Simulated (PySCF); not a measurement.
# C₆H₁₃S−: a tour of settings, part 2 of 4

PySCF 2.14.0. Atoms count from 0. The steps go on from the part before.

## (4) Indirect couplings: OPBE/def2-SVP

What the job is given:

```
{"job": {"kind": "j", "xc": "OPBE", "basis": "def2-SVP", "scf": {"aux": "def2-qzvpp-jkfit"}}, "charge": -1, "multiplicity": 1}
C     -1.686096     1.001475     0.382096
C     -0.757520    -0.210860     0.395127
C     -1.116694    -1.146681    -0.761997
C      0.729192     0.218069     0.446516
C      1.140393     1.062477    -0.761452
C      1.635087    -1.015946     0.515437
S      0.992198     1.195663     1.965690
H     -1.323290     1.710688     1.124707
H     -2.708051     0.711915     0.631907
H     -1.693748     1.480436    -0.596627
H     -0.938531    -0.749087     1.334956
H     -2.177849    -1.398175    -0.715811
H     -0.925204    -0.668319    -1.721413
H     -0.548701    -2.073440    -0.715605
H      1.011306     0.523217    -1.705376
H      0.565118     1.984796    -0.794397
H      2.190976     1.332181    -0.659540
H      2.648590    -0.698423     0.756407
H      1.660679    -1.565522    -0.430803
H      1.296999    -1.683784     1.307142
```

With the program's defaults for keys left out, this is: OPBE/def2-SVP indirect spin-spin coupling, non-relativistic, gas phase.

The log of the run:

```text
final grid: 148832 points
cycle   1  E = -634.0864255077  dE =  2.374e-01  |g| = 7.120e-01  |ddm| = 4.515e+00
cycle   2  E = -633.2460434759  dE =  8.404e-01  |g| = 1.562e+00  |ddm| = 2.306e+01
cycle   3  E = -634.2064427872  dE = -9.604e-01  |g| = 4.085e-01  |ddm| = 2.280e+01
cycle   4  E = -634.2580725308  dE = -5.163e-02  |g| = 8.842e-02  |ddm| = 1.193e+00
cycle   5  E = -634.2590974546  dE = -1.025e-03  |g| = 6.345e-02  |ddm| = 2.311e-01
cycle   6  E = -634.2600322356  dE = -9.348e-04  |g| = 1.879e-02  |ddm| = 1.372e-01
cycle   7  E = -634.2601307831  dE = -9.855e-05  |g| = 3.245e-03  |ddm| = 4.903e-02
cycle   8  E = -634.2601330588  dE = -2.276e-06  |g| = 1.392e-03  |ddm| = 5.909e-03
cycle   9  E = -634.2601335545  dE = -4.957e-07  |g| = 2.649e-04  |ddm| = 2.291e-03
cycle  10  E = -634.2601335716  dE = -1.709e-08  |g| = 9.355e-05  |ddm| = 6.785e-04
cycle  11  E = -634.2601335741  dE = -2.468e-09  |g| = 2.532e-05  |ddm| = 2.428e-04
cycle  12  E = -634.2601335743  dE = -1.730e-10  |g| = 4.121e-06  |ddm| = 4.992e-05
converged SCF energy = -634.2601335743

Indirect spin-spin couplings (Hz)
  i      j    bonds     total        FC       PSO       DSO        SD
  0 C    1 C    1     72.587    72.920    -0.585     0.252         -
  0 C    2 C    2     -0.536    -0.386    -0.172     0.021         -
  0 C    3 C    2     -2.365    -2.364    -0.070     0.069         -
  0 C    4 C    3      1.963     1.966    -0.035     0.032         -
  0 C    5 C    3      2.107     2.110     0.057    -0.060         -
  0 C    6 S    3      2.903     3.157    -0.261     0.006         -
  0 C    7 H    1    155.651   154.346     0.445     0.860         -
  0 C    8 H    1    140.855   138.932     1.115     0.808         -
  0 C    9 H    1    137.593   135.800     0.933     0.860         -
  0 C   10 H    2     -7.991    -8.050     0.049     0.009         -
  0 C   11 H    3      1.410     1.388    -0.072     0.094         -
  0 C   12 H    3      1.713     1.710    -0.039     0.042         -
  0 C   13 H    3      8.715     8.855     0.262    -0.403         -
  0 C   14 H    4     -0.172    -0.176     0.048    -0.043         -
  0 C   15 H    4     -0.313    -0.486    -0.188     0.360         -
  0 C   17 H    4      1.283     1.402     0.201    -0.320         -
  1 C    2 C    1     56.775    57.050    -0.521     0.245         -
  1 C    3 C    1     66.133    66.452    -0.664     0.345         -
  1 C    4 C    2      0.924     0.922    -0.052     0.054         -
  1 C    5 C    2      1.195     1.263    -0.127     0.059         -
  1 C    6 S    2      1.668     1.934    -0.277     0.011         -
  1 C    7 H    2     -6.871    -7.059     0.079     0.109         -
  1 C    8 H    2     -5.602    -5.653     0.068    -0.017         -
  1 C    9 H    2     -7.325    -7.403     0.056     0.021         -
  1 C   10 H    1    147.846   146.265     0.291     1.290         -
  1 C   11 H    2     -5.590    -5.698     0.112    -0.004         -
  1 C   12 H    2     -7.341    -7.463     0.096     0.025         -
  1 C   13 H    2     -5.369    -5.443     0.069     0.005         -
  1 C   14 H    3      0.224     0.163    -0.075     0.135         -
  1 C   15 H    3      1.390     1.324    -0.074     0.140         -
  1 C   16 H    3      6.628     6.714     0.250    -0.336         -
  1 C   17 H    3      7.832     7.954     0.205    -0.327         -
  1 C   18 H    3      0.207     0.173    -0.044     0.078         -
  1 C   19 H    3      2.840     2.738    -0.149     0.251         -
  2 C    3 C    2     -3.336    -3.329    -0.063     0.056         -
  2 C    4 C    3     -1.180    -1.177    -0.025     0.021         -
  2 C    5 C    3      1.586     1.601    -0.047     0.032         -
  2 C    6 S    3      0.528     0.347     0.199    -0.018         -
  2 C    7 H    3     10.453    10.563     0.279    -0.390         -
  2 C    8 H    3      0.599     0.590     0.013    -0.004         -
  2 C    9 H    3      3.375     3.325    -0.055     0.105         -
  2 C   10 H    2     -5.820    -5.852     0.057    -0.025         -
  2 C   11 H    1    141.207   139.431     1.004     0.772         -
  2 C   12 H    1    143.112   141.485     0.810     0.817         -
  2 C   13 H    1    148.211   146.565     0.851     0.795         -
  2 C   14 H    4      0.156     0.058    -0.184     0.281         -
  2 C   16 H    4      0.180     0.247     0.197    -0.264         -
  2 C   17 H    4      0.295     0.364     0.214    -0.284         -
  3 C    4 C    1     67.623    68.015    -0.686     0.293         -
  3 C    5 C    1     69.365    69.712    -0.637     0.290         -
  3 C    6 S    1    -20.232   -20.486     0.199     0.056         -
  3 C    7 H    3      3.225     3.070    -0.183     0.338         -
  3 C    8 H    3      8.215     8.285     0.214    -0.284         -
  3 C    9 H    3      0.672     0.588    -0.023     0.108         -
  3 C   10 H    2     -8.400    -8.620    -0.081     0.301         -
  3 C   11 H    3      7.831     7.894     0.228    -0.290         -
  3 C   12 H    3      1.831     1.708    -0.046     0.168         -
  3 C   13 H    3      0.858     0.744    -0.040     0.155         -
  3 C   14 H    2     -5.728    -5.916     0.090     0.098         -
  3 C   15 H    2     -7.561    -7.715     0.003     0.151         -
  3 C   16 H    2     -7.486    -7.661     0.026     0.149         -
  3 C   17 H    2     -7.595    -7.771     0.030     0.145         -
  3 C   18 H    2     -5.426    -5.624     0.111     0.087         -
  3 C   19 H    2     -7.288    -7.461     0.036     0.137         -
  4 C    5 C    2      3.393     3.494    -0.137     0.036         -
  4 C    6 S    2      2.464     2.770    -0.309     0.004         -
  4 C    8 H    4     -0.390    -0.315     0.213    -0.288         -
  4 C    9 H    4     -0.157    -0.283    -0.156     0.283         -
  4 C   10 H    3      4.500     4.599     0.281    -0.380         -
  4 C   11 H    4     -0.522    -0.459     0.194    -0.256         -
  4 C   12 H    4     -0.258    -0.383    -0.180     0.305         -
  4 C   14 H    1    128.333   126.489     0.947     0.897         -
  4 C   15 H    1    154.357   152.813     0.645     0.899         -
  4 C   16 H    1    153.255   151.686     0.697     0.872         -
  4 C   17 H    3      1.371     1.338    -0.032     0.065         -
  4 C   18 H    3      1.266     1.194    -0.062     0.134         -
  4 C   19 H    3      8.236     8.370     0.266    -0.399         -
  5 C    6 S    2      2.559     2.884    -0.329     0.004         -
  5 C    7 H    4     -0.717    -0.628     0.153    -0.242         -
  5 C    8 H    4     -0.281    -0.214     0.219    -0.286         -
  5 C    9 H    4     -0.452    -0.388     0.183    -0.247         -
  5 C   10 H    3      1.995     1.909    -0.082     0.167         -
  5 C   11 H    4     -0.544    -0.477     0.182    -0.249         -
  5 C   12 H    4     -0.227    -0.227     0.029    -0.029         -
  5 C   13 H    4     -0.351    -0.496    -0.200     0.345         -
  5 C   14 H    3      0.662     0.616    -0.033     0.079         -
  5 C   15 H    3      8.897     9.029     0.265    -0.397         -
  5 C   16 H    3      2.274     2.218    -0.073     0.128         -
  5 C   17 H    1    155.773   154.290     0.624     0.860         -
  5 C   18 H    1    128.103   126.295     0.928     0.880         -
  5 C   19 H    1    150.666   149.089     0.702     0.875         -
  6 S    7 H    4     -1.227    -1.197    -0.157     0.126         -
  6 S    9 H    4     -0.156    -0.125     0.013    -0.044         -
  6 S   10 H    3      0.098     0.028     0.025     0.044         -
  6 S   14 H    3      1.725     1.937    -0.097    -0.114         -
  6 S   15 H    3      0.174     0.180    -0.026     0.020         -
  6 S   16 H    3      0.140     0.127    -0.005     0.017         -
  6 S   17 H    3      0.270     0.288    -0.050     0.032         -
  6 S   18 H    3      1.787     2.010    -0.109    -0.114         -
  6 S   19 H    3      0.005     0.054    -0.054     0.005         -
  7 H    8 H    2    -13.176   -12.891     1.879    -2.164         -
  7 H    9 H    2    -13.428   -13.190     1.738    -1.977         -
  7 H   10 H    3      0.925     0.769     0.146     0.009         -
  7 H   11 H    4     -0.265     0.110     1.067    -1.442         -
  7 H   12 H    4     -0.631    -0.292     0.955    -1.294         -
  7 H   13 H    4      1.488     1.949     1.230    -1.691         -
  7 H   14 H    5     -0.203     0.041     0.652    -0.896         -
  7 H   15 H    5      0.384    -0.200    -1.041     1.624         -
  7 H   16 H    5     -0.305    -0.046     0.491    -0.749         -
  7 H   17 H    5     -0.336     0.135     0.639    -1.110         -
  7 H   18 H    5     -0.393    -0.011     0.838    -1.220         -
  7 H   19 H    5     -0.227     0.051     0.467    -0.745         -
  8 H    9 H    2    -11.636   -11.395     1.955    -2.196         -
  8 H   10 H    3      3.499     3.264    -0.098     0.333         -
  8 H   12 H    4     -0.388    -0.176     0.537    -0.750         -
  8 H   13 H    4     -0.644    -0.245     0.958    -1.357         -
  8 H   14 H    5     -0.312    -0.014     0.770    -1.069         -
  8 H   15 H    5     -0.483    -0.283     0.664    -0.864         -
  8 H   16 H    5     -0.673    -0.224     1.054    -1.503         -
  8 H   18 H    5     -0.263     0.031     0.787    -1.082         -
  8 H   19 H    5     -0.184     0.006     0.555    -0.744         -
  9 H   10 H    3      7.408     8.153     1.711    -2.457         -
  9 H   13 H    4     -0.575    -0.141     1.044    -1.478         -
  9 H   14 H    5      0.265     0.007    -0.523     0.780         -
  9 H   16 H    5     -0.398    -0.198     0.630    -0.831         -
  9 H   17 H    5     -0.396    -0.036     0.804    -1.163         -
  9 H   18 H    5     -0.190     0.000     0.502    -0.692         -
  9 H   19 H    5     -0.351    -0.012     0.852    -1.192         -
 10 H   11 H    3      1.767     1.703     0.144    -0.080         -
 10 H   12 H    3      8.342     9.107     1.719    -2.484         -
 10 H   13 H    3      2.191     2.062     0.025     0.103         -
 10 H   14 H    4     -0.743    -0.300     1.049    -1.492         -
 10 H   15 H    4     -0.751    -0.314     1.007    -1.444         -
 10 H   16 H    4     -0.374     0.178     1.173    -1.725         -
 10 H   17 H    4     -0.641    -0.328     0.819    -1.132         -
 10 H   18 H    4     -0.304    -0.181     0.437    -0.560         -
 10 H   19 H    4      0.280    -0.526    -1.403     2.209         -
 11 H   12 H    2    -12.814   -12.477     1.869    -2.207         -
 11 H   13 H    2    -12.542   -12.178     1.911    -2.274         -
 11 H   14 H    5     -0.385    -0.186     0.557    -0.755         -
 11 H   15 H    5     -0.186     0.051     0.654    -0.891         -
 11 H   16 H    5     -0.563    -0.157     1.033    -1.439         -
 11 H   17 H    5     -0.576    -0.169     1.043    -1.451         -
 11 H   18 H    5     -0.318    -0.097     0.637    -0.859         -
 11 H   19 H    5     -0.176    -0.019     0.497    -0.653         -
 12 H   13 H    2    -12.565   -12.209     1.815    -2.171         -
 12 H   14 H    5      0.159    -0.722    -2.066     2.947         -
 12 H   15 H    5      0.220     0.016    -0.342     0.546         -
 12 H   16 H    5     -0.408    -0.239     0.553    -0.723         -
 12 H   17 H    5     -0.286    -0.014     0.746    -1.018         -
 12 H   18 H    5      0.238    -0.016    -0.556     0.809         -
 12 H   19 H    5     -0.171     0.072     0.691    -0.935         -
 13 H   15 H    5     -0.268     0.035     0.809    -1.112         -
 13 H   16 H    5     -0.242     0.003     0.669    -0.913         -
 13 H   17 H    5     -0.460    -0.262     0.655    -0.853         -
 13 H   19 H    5      0.348    -0.093    -0.855     1.296         -
 14 H   15 H    2    -10.985   -10.750     1.763    -1.998         -
 14 H   16 H    2    -11.744   -11.525     1.802    -2.021         -
 14 H   17 H    4     -0.289    -0.173     0.441    -0.558         -
 14 H   18 H    4      0.232    -0.284    -1.111     1.627         -
 14 H   19 H    4     -0.443    -0.058     0.973    -1.357         -
 15 H   16 H    2    -13.978   -13.843     1.757    -1.892         -
 15 H   17 H    4     -0.643    -0.245     0.970    -1.368         -
 15 H   18 H    4     -0.298     0.107     1.024    -1.429         -
 15 H   19 H    4      1.763     2.322     1.255    -1.814         -
 16 H   17 H    4      0.250    -0.365    -1.030     1.645         -
 16 H   19 H    4     -0.424    -0.001     1.053    -1.476         -
 17 H   18 H    2    -11.703   -11.483     1.826    -2.046         -
 17 H   19 H    2    -13.909   -13.750     1.803    -1.963         -
 18 H   19 H    2    -11.029   -10.786     1.819    -2.063         -
```

Run time: 33 s. Hardware: 1 thread of Arm Neoverse V1, shared host; peak memory 0.69 GiB.

The basis is not made for couplings: without tight functions at the nuclei these values are rough.

A choice of the couplings up to four bonds, sorted by the number of bonds, with means over like pairs; isotopes 13C, 1H, 33S:

| pair | bonds | J (Hz) | Fermi contact (Hz) |
| --- | --- | --- | --- |
| C1–H10 | 1 | 147.8 | 146.3 |
| C4–H14 | 1 | 145.1 | 143.4 |
| C0–H7 | 1 | 144.4 | 142.8 |
| C3–C4 | 1 | 68.5 | 68.9 |
| C1–C3 | 1 | 66.1 | 66.5 |
| C0–C1 | 1 | 64.7 | 65.0 |
| C3–S6 | 1 | -20.2 | -20.5 |
| H7–H8 | 2 | -12.7 | -12.4 |
| H14–H15 | 2 | -12.2 | -12.0 |
| C3–H10 | 2 | -8.4 | -8.6 |
| C0–H10 | 2 | -6.9 | -7.0 |
| C3–H14 | 2 | -6.8 | -7.0 |
| C1–H7 | 2 | -6.3 | -6.5 |
| C4–C5 | 2 | 3.4 | 3.5 |
| C0–C3 | 2 | -2.9 | -2.8 |
| C4–S6 | 2 | 2.5 | 2.8 |
| C0–H11 | 3 | 4.4 | 4.4 |
| H7–H10 | 3 | 4.0 | 4.2 |
| C4–H17 | 3 | 3.8 | 3.8 |
| C3–H7 | 3 | 3.8 | 3.7 |
| C4–H10 | 3 | 3.2 | 3.3 |
| C1–H14 | 3 | 3.2 | 3.2 |
| C0–S6 | 3 | 1.7 | 1.8 |
| C0–C4 | 3 | 1.1 | 1.1 |

The spin-dipole term was not solved, so all couplings lack that part.

The response was solved for the nuclei of C, H alone, so couplings that need other nuclei can be missing.

Quadrupole couplings from the field gradients of the same density:

```csv
atom,isotope,eQq/h (MHz),η
S6,33S,-39.4,0.04
```

Joined with the shifts from before (PBE0/6-31++G**, unscaled), the couplings predict the line list below for 600 MHz.

1H NMR δ 2.18 (sept, J = 4.0 Hz, 1H), 1.34 (s, 6H), 1.29 (d, J = 4.0 Hz, 6H).

(Part 2 of 4 ends here.)
